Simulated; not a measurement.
**Filling a hard-walled sphere of radius 3.3 bohr*: electrons 22 to 28**

Which level does each new electron take in a hard-walled sphere of radius 3.3 bohr*, and at which counts is the dot hardest to charge further? Each count tries a few candidate levels and keeps the lowest.

Method: non-relativistic spin-polarised Kohn-Sham, LDA (Slater exchange, Perdew-Wang correlation), spherically averaged shells; computed with a radial solver, version 2.

## (1) The system

| Item | Value |
| --- | --- |
| well | a hard-walled sphere of radius 3.3 bohr* |
| functional | LDA (Slater exchange, Perdew-Wang correlation) |
| levels | named by radial order: 1s, 1p, 1d, 2s, 1f and so on |
| units | effective atomic units, hartree* and bohr* |
| configuration carried in | 1s2 1p6 1d10 1f(up 3, down 0) (N = 21, energy 109.164561) |

Each count now gets its runs.

## (2) 22 electrons

Candidate: add 1f up. Settings of this run:

```ini
kind = hard wall
xc = PW
radius = 3.3  # bohr
z = 0  # e
electrons = 22
background = 0  # e
configuration = 1s2 1p6 1d10 1f(up 4, down 0)
```

Launch:

```bash
$ python run_model.py task.json out
```

task.json names the series; the program runs every candidate in turn, and a move starts from the lowest state found so far. In the records, mag is the spin moment and err the last SCF error; their hartree and bohr are effective units.

Results of the run (chosen fields of its result record, rounded):

```text
{
  "status": "converged",
  "energy_total [hartree]": 119.211718,
  "energy_kinetic [hartree]": 34.73903,
  "energy_external [hartree]": 0.0,
  "energy_hartree [hartree]": 95.34987,
  "energy_xc [hartree]": -10.87719,
  "energy_background [hartree]": 0.0,
  "orbitals [level, occupation, hartree, mean radius in bohr]": [
    ["1s up", 1, 8.97216, 2.18279],
    ["1p up", 3, 9.22396, 2.28329],
    ["1d up", 5, 9.64962, 2.3647],
    ["1f up", 4, 10.2266, 2.43123],
    ["1s down", 1, 9.02313, 2.17111],
    ["1p down", 3, 9.27871, 2.27753],
    ["1d down", 5, 9.70702, 2.36173]
  ],
  "r2_mean [bohr^2]": 5.646134,
  "mag [bohr magneton]": 4,
  "err": 1e-10
}
```

Run time: 0.08 s. Hardware: 1 thread of Arm Neoverse N1, shared host; peak memory 0.23 GiB.

Candidate: add 1f down. Changed: configuration = 1s2 1p6 1d10 1f(up 3, down 1).

Result:

```text
{
  "status": "converged",
  "energy_total [hartree]": 119.255947,
  "energy_kinetic [hartree]": 34.73986,
  "energy_external [hartree]": 0.0,
  "energy_hartree [hartree]": 95.34876,
  "energy_xc [hartree]": -10.83267,
  "energy_background [hartree]": 0.0,
  "orbitals [level, occupation, hartree, mean radius in bohr]": [
    ["1s up", 1, 8.98385, 2.18021],
    ["1p up", 3, 9.23648, 2.28203],
    ["1d up", 5, 9.66272, 2.36406],
    ["1f up", 3, 10.24, 2.43092],
    ["1s down", 1, 9.00922, 2.17442],
    ["1p down", 3, 9.26372, 2.27918],
    ["1d down", 5, 9.69127, 2.36259],
    ["1f down", 1, 10.2695, 2.43018]
  ],
  "r2_mean [bohr^2]": 5.646305,
  "mag [bohr magneton]": 2,
  "err": 6.6e-11
}
```

Candidate: add 2s up. Changed: configuration = 1s2 1p6 1d10 2s(up 1, down 0) 1f(up 3, down 0).

Result:

```text
{
  "status": "converged",
  "energy_total [hartree]": 119.546106,
  "energy_kinetic [hartree]": 34.41078,
  "energy_external [hartree]": 0.0,
  "energy_hartree [hartree]": 95.90149,
  "energy_xc [hartree]": -10.76617,
  "energy_background [hartree]": 0.0,
  "orbitals [level, occupation, hartree, mean radius in bohr]": [
    ["1s up", 1, 9.00817, 2.20079],
    ["1p up", 3, 9.2545, 2.29434],
    ["1d up", 5, 9.67528, 2.37181],
    ["2s up", 1, 10.6154, 1.47443],
    ["1f up", 3, 10.2483, 2.43599],
    ["1s down", 1, 9.06209, 2.2092],
    ["1p down", 3, 9.30541, 2.2959],
    ["1d down", 5, 9.72539, 2.37168]
  ],
  "r2_mean [bohr^2]": 5.544231,
  "mag [bohr magneton]": 4,
  "err": 1.9e-10
}
```

Candidate: move 1f up to 1f down: the same state as a run above.

| candidate | configuration | above the lowest (hartree*) |
| --- | --- | --- |
| add 1f up | 1s2 1p6 1d10 1f(up 4, down 0) | lowest |
| add 1f down | 1s2 1p6 1d10 1f(up 3, down 1) | 0.0442 |
| add 2s up | 1s2 1p6 1d10 2s(up 1, down 0) 1f(up 3, down 0) | 0.334 |
| move 1f up to 1f down | 1s2 1p6 1d10 1f(up 3, down 1) | 0.0442 |

The series goes on from 1s2 1p6 1d10 1f(up 4, down 0).

## (3) N = 23

Candidate: add 1f up. Settings of this run:

```ini
kind = hard wall
xc = PW
radius = 3.3  # bohr
z = 0  # e
electrons = 23
background = 0  # e
configuration = 1s2 1p6 1d10 1f(up 5, down 0)
```

Results of the run (chosen fields of its result record, rounded):

```text
{
  "status": "converged",
  "energy_total [hartree]": 129.617739,
  "energy_kinetic [hartree]": 37.3332,
  "energy_external [hartree]": 0.0,
  "energy_hartree [hartree]": 103.8389,
  "energy_xc [hartree]": -11.55435,
  "energy_background [hartree]": 0.0,
  "orbitals [level, occupation, hartree, mean radius in bohr]": [
    ["1s up", 1, 9.34083, 2.19402],
    ["1p up", 3, 9.58936, 2.29112],
    ["1d up", 5, 10.0117, 2.37059],
    ["1f up", 5, 10.5855, 2.43586],
    ["1s down", 1, 9.40318, 2.18021],
    ["1p down", 3, 9.65614, 2.2843],
    ["1d down", 5, 10.0816, 2.36707]
  ],
  "r2_mean [bohr^2]": 5.691472,
  "mag [bohr magneton]": 5,
  "err": 2.1e-10
}
```

Wall time 0.07 s (1 thread of Arm Neoverse N1, shared host); peak memory 0.23 GiB.

Candidate: add 1f down. Changed: configuration = 1s2 1p6 1d10 1f(up 4, down 1).

Result:

```text
{
  "status": "converged",
  "energy_total [hartree]": 129.675101,
  "energy_kinetic [hartree]": 37.3342,
  "energy_external [hartree]": 0.0,
  "energy_hartree [hartree]": 103.8375,
  "energy_xc [hartree]": -11.49663,
  "energy_background [hartree]": 0.0,
  "orbitals [level, occupation, hartree, mean radius in bohr]": [
    ["1s up", 1, 9.35201, 2.19166],
    ["1p up", 3, 9.6013, 2.28996],
    ["1d up", 5, 10.0242, 2.37],
    ["1f up", 4, 10.5983, 2.43557],
    ["1s down", 1, 9.38921, 2.18346],
    ["1p down", 3, 9.64113, 2.28593],
    ["1d down", 5, 10.0658, 2.36792],
    ["1f down", 1, 10.6412, 2.43452]
  ],
  "r2_mean [bohr^2]": 5.691665,
  "mag [bohr magneton]": 3,
  "err": 8.9e-11
}
```

Candidate: add 2s up. Changed: configuration = 1s2 1p6 1d10 2s(up 1, down 0) 1f(up 4, down 0).

Result:

```text
{
  "status": "converged",
  "energy_total [hartree]": 129.973632,
  "energy_kinetic [hartree]": 37.00619,
  "energy_external [hartree]": 0.0,
  "energy_hartree [hartree]": 104.4,
  "energy_xc [hartree]": -11.43254,
  "energy_background [hartree]": 0.0,
  "orbitals [level, occupation, hartree, mean radius in bohr]": [
    ["1s up", 1, 9.3761, 2.21171],
    ["1p up", 3, 9.61932, 2.30205],
    ["1d up", 5, 10.0369, 2.37763],
    ["2s up", 1, 10.9957, 1.47194],
    ["1f up", 4, 10.6068, 2.44058],
    ["1s down", 1, 9.44159, 2.21771],
    ["1p down", 3, 9.68259, 2.30247],
    ["1d down", 5, 10.0999, 2.37695]
  ],
  "r2_mean [bohr^2]": 5.593055,
  "mag [bohr magneton]": 5,
  "err": 1.8e-09
}
```

Candidate: move 1f up to 1f down: the same state as a run above.

| candidate | configuration | above the lowest (hartree*) |
| --- | --- | --- |
| add 1f up | 1s2 1p6 1d10 1f(up 5, down 0) | lowest |
| add 1f down | 1s2 1p6 1d10 1f(up 4, down 1) | 0.0574 |
| add 2s up | 1s2 1p6 1d10 2s(up 1, down 0) 1f(up 4, down 0) | 0.356 |
| move 1f up to 1f down | 1s2 1p6 1d10 1f(up 4, down 1) | 0.0574 |

Kept: 1s2 1p6 1d10 1f(up 5, down 0).

## (4) 24 electrons

Candidate: add 1f up. Settings of this run:

```ini
kind = hard wall
xc = PW
radius = 3.3  # bohr
z = 0  # e
electrons = 24
background = 0  # e
configuration = 1s2 1p6 1d10 1f(up 6, down 0)
```

Results of the run (chosen fields of its result record, rounded):

```text
{
  "status": "converged",
  "energy_total [hartree]": 140.382713,
  "energy_kinetic [hartree]": 39.94427,
  "energy_external [hartree]": 0.0,
  "energy_hartree [hartree]": 112.685,
  "energy_xc [hartree]": -12.2466,
  "energy_background [hartree]": 0.0,
  "orbitals [level, occupation, hartree, mean radius in bohr]": [
    ["1s up", 1, 9.70913, 2.20482],
    ["1p up", 3, 9.95457, 2.29869],
    ["1d up", 5, 10.3737, 2.37631],
    ["1f up", 6, 10.9445, 2.44036],
    ["1s down", 1, 9.78243, 2.18912],
    ["1p down", 3, 10.0329, 2.29093],
    ["1d down", 5, 10.4555, 2.37229]
  ],
  "r2_mean [bohr^2]": 5.734154,
  "mag [bohr magneton]": 6,
  "err": 2.6e-10
}
```

It took 0.07 s on 1 thread of Arm Neoverse N1, shared host; peak memory 0.23 GiB.

Candidate: add 1f down. Changed: configuration = 1s2 1p6 1d10 1f(up 5, down 1).

Result:

```text
{
  "status": "converged",
  "energy_total [hartree]": 140.452576,
  "energy_kinetic [hartree]": 39.94539,
  "energy_external [hartree]": 0.0,
  "energy_hartree [hartree]": 112.6835,
  "energy_xc [hartree]": -12.17631,
  "energy_background [hartree]": 0.0,
  "orbitals [level, occupation, hartree, mean radius in bohr]": [
    ["1s up", 1, 9.71986, 2.20265],
    ["1p up", 3, 9.96598, 2.29763],
    ["1d up", 5, 10.3856, 2.37577],
    ["1f up", 5, 10.9567, 2.4401],
    ["1s down", 1, 9.76842, 2.19231],
    ["1p down", 3, 10.0178, 2.29252],
    ["1d down", 5, 10.4398, 2.37314],
    ["1f down", 1, 11.0124, 2.43878]
  ],
  "r2_mean [bohr^2]": 5.73436,
  "mag [bohr magneton]": 4,
  "err": 2.2e-10
}
```

Candidate: add 2s up. Changed: configuration = 1s2 1p6 1d10 2s(up 1, down 0) 1f(up 5, down 0).

Result:

```text
{
  "status": "converged",
  "energy_total [hartree]": 140.759698,
  "energy_kinetic [hartree]": 39.61859,
  "energy_external [hartree]": 0.0,
  "energy_hartree [hartree]": 113.2555,
  "energy_xc [hartree]": -12.1144,
  "energy_background [hartree]": 0.0,
  "orbitals [level, occupation, hartree, mean radius in bohr]": [
    ["1s up", 1, 9.74371, 2.2222],
    ["1p up", 3, 9.98399, 2.30949],
    ["1d up", 5, 10.3984, 2.38328],
    ["2s up", 1, 11.3757, 1.46965],
    ["1f up", 5, 10.9654, 2.44504],
    ["1s down", 1, 9.82031, 2.22601],
    ["1p down", 3, 10.0591, 2.3089],
    ["1d down", 5, 10.4737, 2.3821]
  ],
  "r2_mean [bohr^2]": 5.638965,
  "mag [bohr magneton]": 6,
  "err": 1.5e-09
}
```

Candidate: move 1f up to 1f down: the same state as a run above.

| candidate | configuration | above the lowest (hartree*) |
| --- | --- | --- |
| add 1f up | 1s2 1p6 1d10 1f(up 6, down 0) | lowest |
| add 1f down | 1s2 1p6 1d10 1f(up 5, down 1) | 0.0699 |
| add 2s up | 1s2 1p6 1d10 2s(up 1, down 0) 1f(up 5, down 0) | 0.377 |
| move 1f up to 1f down | 1s2 1p6 1d10 1f(up 5, down 1) | 0.0699 |

Lowest: 1s2 1p6 1d10 1f(up 6, down 0).

From the same record, its empty bound levels (hartree) and its density (bohr, e/bohr³):

```text
empty: [["2s up", 11.308], ["2p up", 12.112], ["1g up", 11.654], ["2d up", 13.062], ["2s down", 11.337], ["1f down", 11.029], ["2p down", 12.151], ["1g down", 11.74], ["2d down", 13.109]]
r: [0.09578, 0.2599, 0.4241, 0.5882, 0.7524, 0.9165, 1.081, 1.245, 1.409, 1.573, 1.737, 1.901, 2.066, 2.23, 2.394, 2.558, 2.722, 2.886, 3.05, 3.215]
n: [0.009246, 0.01039, 0.01286, 0.01712, 0.02397, 0.03444, 0.04989, 0.07163, 0.1009, 0.138, 0.1821, 0.2294, 0.2735, 0.3037, 0.3084, 0.2788, 0.2149, 0.1306, 0.05212, 0.006096]
```

## (5) N = 25

Candidate: add 1f up. Settings of this run:

```ini
kind = hard wall
xc = PW
radius = 3.3  # bohr
z = 0  # e
electrons = 25
background = 0  # e
configuration = 1s2 1p6 1d10 1f(up 7, down 0)
```

Results of the run (chosen fields of its result record, rounded):

```text
{
  "status": "converged",
  "energy_total [hartree]": 151.506663,
  "energy_kinetic [hartree]": 42.57237,
  "energy_external [hartree]": 0.0,
  "energy_hartree [hartree]": 121.8876,
  "energy_xc [hartree]": -12.95327,
  "energy_background [hartree]": 0.0,
  "orbitals [level, occupation, hartree, mean radius in bohr]": [
    ["1s up", 1, 10.0771, 2.21522],
    ["1p up", 3, 10.3195, 2.30603],
    ["1d up", 5, 10.7356, 2.38186],
    ["1f up", 7, 11.3034, 2.44476],
    ["1s down", 1, 10.1609, 2.19783],
    ["1p down", 3, 10.4089, 2.2974],
    ["1d down", 5, 10.8289, 2.3774]
  ],
  "r2_mean [bohr^2]": 5.774477,
  "mag [bohr magneton]": 7,
  "err": 3.4e-10
}
```

Wall time 0.09 s (1 thread of Arm Neoverse N1, shared host); peak memory 0.23 GiB.

Candidate: add 1f down. Changed: configuration = 1s2 1p6 1d10 1f(up 6, down 1).

Result:

```text
{
  "status": "converged",
  "energy_total [hartree]": 151.588468,
  "energy_kinetic [hartree]": 42.57358,
  "energy_external [hartree]": 0.0,
  "energy_hartree [hartree]": 121.8859,
  "energy_xc [hartree]": -12.87098,
  "energy_background [hartree]": 0.0,
  "orbitals [level, occupation, hartree, mean radius in bohr]": [
    ["1s up", 1, 10.0874, 2.21322],
    ["1p up", 3, 10.3305, 2.30505],
    ["1d up", 5, 10.747, 2.38137],
    ["1f up", 6, 11.3151, 2.44452],
    ["1s down", 1, 10.1469, 2.20096],
    ["1p down", 3, 10.3939, 2.29898],
    ["1d down", 5, 10.8131, 2.37824],
    ["1f down", 1, 11.383, 2.44294]
  ],
  "r2_mean [bohr^2]": 5.774689,
  "mag [bohr magneton]": 5,
  "err": 3.3e-10
}
```

Candidate: add 2s up. Changed: configuration = 1s2 1p6 1d10 2s(up 1, down 0) 1f(up 6, down 0).

Result:

```text
{
  "status": "converged",
  "energy_total [hartree]": 151.904363,
  "energy_kinetic [hartree]": 42.24809,
  "energy_external [hartree]": 0.0,
  "energy_hartree [hartree]": 122.4673,
  "energy_xc [hartree]": -12.81107,
  "energy_background [hartree]": 0.0,
  "orbitals [level, occupation, hartree, mean radius in bohr]": [
    ["1s up", 1, 10.111, 2.23228],
    ["1p up", 3, 10.3485, 2.3167],
    ["1d up", 5, 10.7599, 2.38878],
    ["2s up", 1, 11.7554, 1.46754],
    ["1f up", 6, 11.324, 2.4494],
    ["1s down", 1, 10.1983, 2.23412],
    ["1p down", 3, 10.4349, 2.31517],
    ["1d down", 5, 10.8469, 2.38713]
  ],
  "r2_mean [bohr^2]": 5.682285,
  "mag [bohr magneton]": 7,
  "err": 1.2e-09
}
```

Candidate: move 1f up to 1f down: the same state as a run above.

| candidate | configuration | above the lowest (hartree*) |
| --- | --- | --- |
| add 1f up | 1s2 1p6 1d10 1f(up 7, down 0) | lowest |
| add 1f down | 1s2 1p6 1d10 1f(up 6, down 1) | 0.0818 |
| add 2s up | 1s2 1p6 1d10 2s(up 1, down 0) 1f(up 6, down 0) | 0.398 |
| move 1f up to 1f down | 1s2 1p6 1d10 1f(up 6, down 1) | 0.0818 |

The series goes on from 1s2 1p6 1d10 1f(up 7, down 0).

(Continued in part 2 of 2.)
